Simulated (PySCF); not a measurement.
# From one method to the next for RaI, part 2 of 2

PySCF 2.14.0; each run moves one setting of the base script, with the edits that it forces. Earlier steps stand in the parts before.

## (5) Pw91

Edit 3 changes functional: b3lyp5 → pw91.

input.py

```python
from pyscf import gto, dft

mol = gto.M(
    atom='Ra 0 0 0; I 0 0 2.957',
    basis='crenbl',
    ecp={'Ra': 'crenbl', 'I': 'crenbl'},
    charge=0,
    spin=1,
    verbose=4,
)
mf = dft.UKS(mol, xc='pw91')
mf.kernel()
mf.mulliken_pop()
mf.dip_moment()
print('orbital energies (hartree):', [e[max(0, n-3):n+3].round(4) for e, n in zip(mf.mo_energy, mol.nelec)])
```

Command:

```
$ OMP_NUM_THREADS=1 python input.py
```

The log of the run:

```text
[... 37 set-up lines left out, the same as in an earlier log ...]
XC functionals = pw91
    J. P. Perdew. In P. Ziesche and H. Eschrig, editors, Proceedings of the 75. WE-Heraeus-Seminar and 21st Annual International Symposium on Electronic Structure of Solids, 11. Berlin, 1991. Akademie Verlag.
    J. P. Perdew, J. A. Chevary, S. H. Vosko, K. A. Jackson, M. R. Pederson, D. J. Singh, and C. Fiolhais.,  Phys. Rev. B 46, 6671 (1992)
    J. P. Perdew, J. A. Chevary, S. H. Vosko, K. A. Jackson, M. R. Pederson, D. J. Singh, and C. Fiolhais.,  Phys. Rev. B 48, 4978 (1993)
    J. P. Perdew. In P. Ziesche and H. Eschrig, editors, Proceedings of the 75. WE-Heraeus-Seminar and 21st Annual International Symposium on Electronic Structure of Solids, 11. Berlin, 1991. Akademie Verlag.
    J. P. Perdew, J. A. Chevary, S. H. Vosko, K. A. Jackson, M. R. Pederson, D. J. Singh, and C. Fiolhais.,  Phys. Rev. B 46, 6671 (1992)
    J. P. Perdew, J. A. Chevary, S. H. Vosko, K. A. Jackson, M. R. Pederson, D. J. Singh, and C. Fiolhais.,  Phys. Rev. B 48, 4978 (1993)
[... 11 set-up lines left out, the same as in an earlier log ...]
init E= -113.757821054947
[... the frontier-level lines of each cycle are left out ...]

cycle= 1 E= -134.764003079163  delta_E=  -21  |g|= 1.91  |ddm|= 25.9
cycle= 2 E= -129.694419114819  delta_E= 5.07  |g|= 1.94  |ddm|= 27.6
cycle= 3 E= -134.908972558234  delta_E= -5.21  |g|= 1.03  |ddm|= 27.4
cycle= 4 E= -135.784518156264  delta_E= -0.876  |g|= 0.36  |ddm|= 13.8
cycle= 5 E= -135.94064999855  delta_E= -0.156  |g|= 0.107  |ddm|= 8.28
cycle= 6 E= -135.952090604993  delta_E= -0.0114  |g|= 0.0271  |ddm|= 1.79
cycle= 7 E= -135.952399712323  delta_E= -0.000309  |g|= 0.0156  |ddm|= 0.624
cycle= 8 E= -135.952622460756  delta_E= -0.000223  |g|= 0.00183  |ddm|= 0.215
cycle= 9 E= -135.952624841929  delta_E= -2.38e-06  |g|= 0.000359  |ddm|= 0.0209
cycle= 10 E= -135.952624924986  delta_E= -8.31e-08  |g|= 6.26e-05  |ddm|= 0.00398
cycle= 11 E= -135.952624928203  delta_E= -3.22e-09  |g|= 1.29e-05  |ddm|= 0.00108
cycle= 12 E= -135.952624928349  delta_E= -1.46e-10  |g|= 3.33e-06  |ddm|= 0.000239
Extra cycle  E= -135.952624928343  delta_E= 6.79e-12  |g|= 4.7e-06  |ddm|= 0.000196
converged SCF energy = -135.952624928343  <S^2> = 0.750417  2S+1 = 2.000417
 ** Mulliken pop       alpha | beta **
pop of  0 Ra 6s       -0.98549 | -0.91664
pop of  0 Ra 7s        1.55149 | 1.46704
pop of  0 Ra 8s        0.23741 | 0.41909
pop of  0 Ra 9s        0.37302 | 0.07160
pop of  0 Ra 10s        0.71646 | 0.00662
pop of  0 Ra 6px      -0.11371 | -0.11641
pop of  0 Ra 6py      -0.11371 | -0.11641
pop of  0 Ra 6pz      -0.11823 | -0.11703
pop of  0 Ra 7px       0.68249 | 0.69996
pop of  0 Ra 7py       0.68249 | 0.69996
pop of  0 Ra 7pz       0.70042 | 0.69523
pop of  0 Ra 8px       0.42207 | 0.40835
pop of  0 Ra 8py       0.42207 | 0.40835
pop of  0 Ra 8pz       0.42222 | 0.42248
pop of  0 Ra 9px       0.02200 | 0.02059
pop of  0 Ra 9py       0.02200 | 0.02059
pop of  0 Ra 9pz       0.01674 | -0.02121
pop of  0 Ra 10px       0.00285 | 0.00317
pop of  0 Ra 10py       0.00285 | 0.00317
pop of  0 Ra 10pz       0.00463 | 0.00054
pop of  0 Ra 6dxy      0.00000 | 0.00000
pop of  0 Ra 6dyz     -0.00010 | -0.00009
pop of  0 Ra 6dz^2    -0.00056 | -0.00034
pop of  0 Ra 6dxz     -0.00010 | -0.00009
pop of  0 Ra 6dx2-y2    0.00000 | 0.00000
pop of  0 Ra 7dxy     -0.00000 | -0.00000
pop of  0 Ra 7dyz      0.00211 | 0.00211
pop of  0 Ra 7dz^2     0.01332 | 0.00876
pop of  0 Ra 7dxz      0.00211 | 0.00211
pop of  0 Ra 7dx2-y2   -0.00000 | -0.00000
pop of  0 Ra 8dxy      0.00000 | 0.00000
pop of  0 Ra 8dyz      0.04152 | 0.03761
pop of  0 Ra 8dz^2     0.14738 | 0.07237
pop of  0 Ra 8dxz      0.04152 | 0.03761
pop of  0 Ra 8dx2-y2    0.00000 | 0.00000
pop of  0 Ra 9dxy      0.00000 | 0.00000
pop of  0 Ra 9dyz      0.02818 | 0.02720
pop of  0 Ra 9dz^2     0.00341 | -0.01407
pop of  0 Ra 9dxz      0.02818 | 0.02720
pop of  0 Ra 9dx2-y2    0.00000 | 0.00000
pop of  1 I 5s       -1.20933 | -1.20081
pop of  1 I 6s        1.60061 | 1.58952
pop of  1 I 7s        0.65276 | 0.65618
pop of  1 I 5px      -0.04705 | -0.04735
pop of  1 I 5py      -0.04705 | -0.04735
pop of  1 I 5pz      -0.04959 | -0.04782
pop of  1 I 6px       0.40600 | 0.40838
pop of  1 I 6py       0.40600 | 0.40838
pop of  1 I 6pz       0.42602 | 0.41170
pop of  1 I 7px       0.55292 | 0.55581
pop of  1 I 7py       0.55292 | 0.55581
pop of  1 I 7pz       0.49543 | 0.49498
pop of  1 I 4dxy      0.23486 | 0.23486
pop of  1 I 4dyz      0.23467 | 0.23468
pop of  1 I 4dz^2     0.23460 | 0.23461
pop of  1 I 4dxz      0.23467 | 0.23468
pop of  1 I 4dx2-y2    0.23485 | 0.23485
pop of  1 I 5dxy      0.27167 | 0.27169
pop of  1 I 5dyz      0.27161 | 0.27167
pop of  1 I 5dz^2     0.27172 | 0.27179
pop of  1 I 5dxz      0.27161 | 0.27167
pop of  1 I 5dx2-y2    0.27169 | 0.27171
pop of  1 I 6dxy      0.41745 | 0.41743
pop of  1 I 6dyz      0.41707 | 0.41705
pop of  1 I 6dz^2     0.41673 | 0.41671
pop of  1 I 6dxz      0.41707 | 0.41705
pop of  1 I 6dx2-y2    0.41744 | 0.41742
pop of  1 I 7dxy      0.07601 | 0.07602
pop of  1 I 7dyz      0.07737 | 0.07728
pop of  1 I 7dz^2     0.07883 | 0.07868
pop of  1 I 7dxz      0.07737 | 0.07728
pop of  1 I 7dx2-y2    0.07602 | 0.07602
In total            14.00000 | 13.00000
 ** Mulliken atomic charges   ( Nelec_alpha | Nelec_beta ) **
charge of  0Ra =      0.48356  (     5.25703      4.25941 )
charge of  1I =     -0.48356  (     8.74297      8.74059 )
Dipole moment(X, Y, Z, Debye): -0.00000,  0.00000, -5.13602
orbital energies (hartree): [array([-0.218 , -0.218 , -0.12  , -0.0599, -0.0599, -0.0586]), array([-0.2256, -0.2174, -0.2174, -0.1048, -0.0475, -0.0443])]
```

Run time: 5.4 s. Hardware: 1 thread of Arm Neoverse V1, shared host.

This run: E(SCF) = -135.952625 Eh, 12 cycles, ⟨S²⟩ = 0.750, μ = 5.14 D.

## (6) Mn15l

Edit 4 changes functional: b3lyp5 → mn15l.

input.py

```python
from pyscf import gto, dft

mol = gto.M(
    atom='Ra 0 0 0; I 0 0 2.957',
    basis='crenbl',
    ecp={'Ra': 'crenbl', 'I': 'crenbl'},
    charge=0,
    spin=1,
    verbose=4,
)
mf = dft.UKS(mol, xc='mn15l')
mf.kernel()
mf.mulliken_pop()
mf.dip_moment()
print('orbital energies (hartree):', [e[max(0, n-3):n+3].round(4) for e, n in zip(mf.mo_energy, mol.nelec)])
```

Command:

```
$ OMP_NUM_THREADS=1 python input.py
```

The log of the run:

```text
[... 37 set-up lines left out, the same as in an earlier log ...]
XC functionals = mn15l
    H. S. Yu, X. He, and D. G. Truhlar.,  J. Chem. Theory Comput. 12, 1280-1293 (2016)
    H. S. Yu, X. He, and D. G. Truhlar.,  J. Chem. Theory Comput. 12, 1280-1293 (2016)
[... 11 set-up lines left out, the same as in an earlier log ...]
init E= -111.888227400038
[... the frontier-level lines of each cycle are left out ...]

cycle= 1 E= -133.081740273128  delta_E= -21.2  |g|= 1.78  |ddm|= 28.5
cycle= 2 E= -128.000922555262  delta_E= 5.08  |g|= 1.84  |ddm|= 19.9

cycle= 3 E= -133.333485312182  delta_E= -5.33  |g|= 0.888  |ddm|= 20.2
cycle= 4 E= -133.961840091994  delta_E= -0.628  |g|= 0.321  |ddm|=  9.9
cycle= 5 E= -134.093549783624  delta_E= -0.132  |g|= 0.0837  |ddm|= 5.85
cycle= 6 E= -134.101391321312  delta_E= -0.00784  |g|= 0.0344  |ddm|= 1.09
cycle= 7 E= -134.102196621673  delta_E= -0.000805  |g|= 0.0115  |ddm|= 0.667
cycle= 8 E= -134.102447756133  delta_E= -0.000251  |g|= 0.00362  |ddm|= 0.187
cycle= 9 E= -134.102485891826  delta_E= -3.81e-05  |g|= 0.00131  |ddm|= 0.103
cycle= 10 E= -134.10249142557  delta_E= -5.53e-06  |g|= 0.000331  |ddm|= 0.0636
cycle= 11 E= -134.102491697344  delta_E= -2.72e-07  |g|= 5.21e-05  |ddm|= 0.0291
cycle= 12 E= -134.10249169994  delta_E= -2.6e-09  |g|= 1.38e-05  |ddm|= 0.00236
cycle= 13 E= -134.102491700142  delta_E= -2.02e-10  |g|= 4.3e-06  |ddm|= 0.000949
Extra cycle  E= -134.102491700166  delta_E= -2.38e-11  |g|= 2.93e-06  |ddm|= 0.000185
converged SCF energy = -134.102491700166  <S^2> = 0.75150535  2S+1 = 2.0015048
 ** Mulliken pop       alpha | beta **
pop of  0 Ra 6s       -0.93598 | -0.88337
pop of  0 Ra 7s        1.46304 | 1.40006
pop of  0 Ra 8s        0.36701 | 0.47697
pop of  0 Ra 9s        0.22366 | 0.04104
pop of  0 Ra 10s        0.77702 | 0.00888
pop of  0 Ra 6px      -0.11321 | -0.11447
pop of  0 Ra 6py      -0.11321 | -0.11447
pop of  0 Ra 6pz      -0.11875 | -0.11575
pop of  0 Ra 7px       0.68839 | 0.69600
pop of  0 Ra 7py       0.68839 | 0.69600
pop of  0 Ra 7pz       0.71391 | 0.69675
pop of  0 Ra 8px       0.41062 | 0.40885
pop of  0 Ra 8py       0.41062 | 0.40885
pop of  0 Ra 8pz       0.40415 | 0.41464
pop of  0 Ra 9px       0.02976 | 0.03001
pop of  0 Ra 9py       0.02976 | 0.03001
pop of  0 Ra 9pz       0.01841 | -0.01433
pop of  0 Ra 10px       0.00232 | 0.00165
pop of  0 Ra 10py       0.00232 | 0.00165
pop of  0 Ra 10pz       0.00834 | -0.00017
pop of  0 Ra 6dxy      0.00000 | 0.00000
pop of  0 Ra 6dyz     -0.00008 | -0.00007
pop of  0 Ra 6dz^2    -0.00047 | -0.00028
pop of  0 Ra 6dxz     -0.00008 | -0.00007
pop of  0 Ra 6dx2-y2    0.00000 | 0.00000
pop of  0 Ra 7dxy     -0.00000 | -0.00000
pop of  0 Ra 7dyz      0.00199 | 0.00184
pop of  0 Ra 7dz^2     0.01252 | 0.00787
pop of  0 Ra 7dxz      0.00199 | 0.00184
pop of  0 Ra 7dx2-y2   -0.00000 | -0.00000
pop of  0 Ra 8dxy      0.00000 | 0.00000
pop of  0 Ra 8dyz      0.03409 | 0.03733
pop of  0 Ra 8dz^2     0.12473 | 0.06920
pop of  0 Ra 8dxz      0.03409 | 0.03733
pop of  0 Ra 8dx2-y2    0.00000 | 0.00000
pop of  0 Ra 9dxy      0.00000 | 0.00000
pop of  0 Ra 9dyz      0.03012 | 0.03832
pop of  0 Ra 9dz^2     0.00787 | -0.01218
pop of  0 Ra 9dxz      0.03012 | 0.03832
pop of  0 Ra 9dx2-y2    0.00000 | 0.00000
pop of  1 I 5s       -1.25217 | -1.24207
pop of  1 I 6s        1.66526 | 1.65188
pop of  1 I 7s        0.62324 | 0.62803
pop of  1 I 5px      -0.04773 | -0.04661
pop of  1 I 5py      -0.04773 | -0.04661
pop of  1 I 5pz      -0.05115 | -0.04844
pop of  1 I 6px       0.43160 | 0.42225
pop of  1 I 6py       0.43160 | 0.42225
pop of  1 I 6pz       0.45834 | 0.43572
pop of  1 I 7px       0.53138 | 0.52413
pop of  1 I 7py       0.53138 | 0.52413
pop of  1 I 7pz       0.48936 | 0.48397
pop of  1 I 4dxy      0.21898 | 0.21891
pop of  1 I 4dyz      0.21875 | 0.21865
pop of  1 I 4dz^2     0.21878 | 0.21865
pop of  1 I 4dxz      0.21875 | 0.21865
pop of  1 I 4dx2-y2    0.21896 | 0.21890
pop of  1 I 5dxy      0.27792 | 0.27843
pop of  1 I 5dyz      0.27788 | 0.27859
pop of  1 I 5dz^2     0.27768 | 0.27846
pop of  1 I 5dxz      0.27788 | 0.27859
pop of  1 I 5dx2-y2    0.27792 | 0.27843
pop of  1 I 6dxy      0.41648 | 0.41626
pop of  1 I 6dyz      0.41586 | 0.41554
pop of  1 I 6dz^2     0.41579 | 0.41546
pop of  1 I 6dxz      0.41586 | 0.41554
pop of  1 I 6dx2-y2    0.41648 | 0.41626
pop of  1 I 7dxy      0.08663 | 0.08640
pop of  1 I 7dyz      0.08825 | 0.08798
pop of  1 I 7dz^2     0.08941 | 0.08901
pop of  1 I 7dxz      0.08825 | 0.08798
pop of  1 I 7dx2-y2    0.08663 | 0.08640
In total            14.00000 | 13.00000
 ** Mulliken atomic charges   ( Nelec_alpha | Nelec_beta ) **
charge of  0Ra =      0.47828  (     5.23347      4.28825 )
charge of  1I =     -0.47828  (     8.76653      8.71175 )
Dipole moment(X, Y, Z, Debye):  0.00000,  0.00000, -5.29219
orbital energies (hartree): [array([-0.2246, -0.2246, -0.1216, -0.0566, -0.0566, -0.054 ]), array([-0.2316, -0.2243, -0.2243, -0.112 , -0.0676, -0.0544])]
```

It took 12 s on 1 thread of Arm Neoverse V1, shared host.

Result: E(SCF) = -134.102492 Eh, 13 cycles, ⟨S²⟩ = 0.752, μ = 5.29 D.

## (7) Comparison

The summary covers parts 1 to 2.

```
     run  E(SCF) (hartree)  from base (eV)  cycles  gap, α spin (eV)  SCF dipole (D)
    base       -135.509181               0      13              2.39            5.33
camb3lyp       -135.502431  not comparable      13              3.95            5.56
    blyp       -135.789294  not comparable      12              1.66            5.05
    pw91       -135.952625  not comparable      12              1.64            5.14
   mn15l       -134.102492  not comparable      13              1.77            5.29
```

Wall time on 1 thread of Arm Neoverse V1, shared host, start-up included: base 6.4 s; camb3lyp 7.3 s; blyp 5.1 s; pw91 5.4 s; mn15l 12 s.

What this shows: The α-spin gap between the frontier levels is 1.6 eV with pw91 (0 % exact exchange) and 2.4 eV with b3lyp5 (20 %): exact exchange opens it. A lower total energy from another functional means nothing by itself.
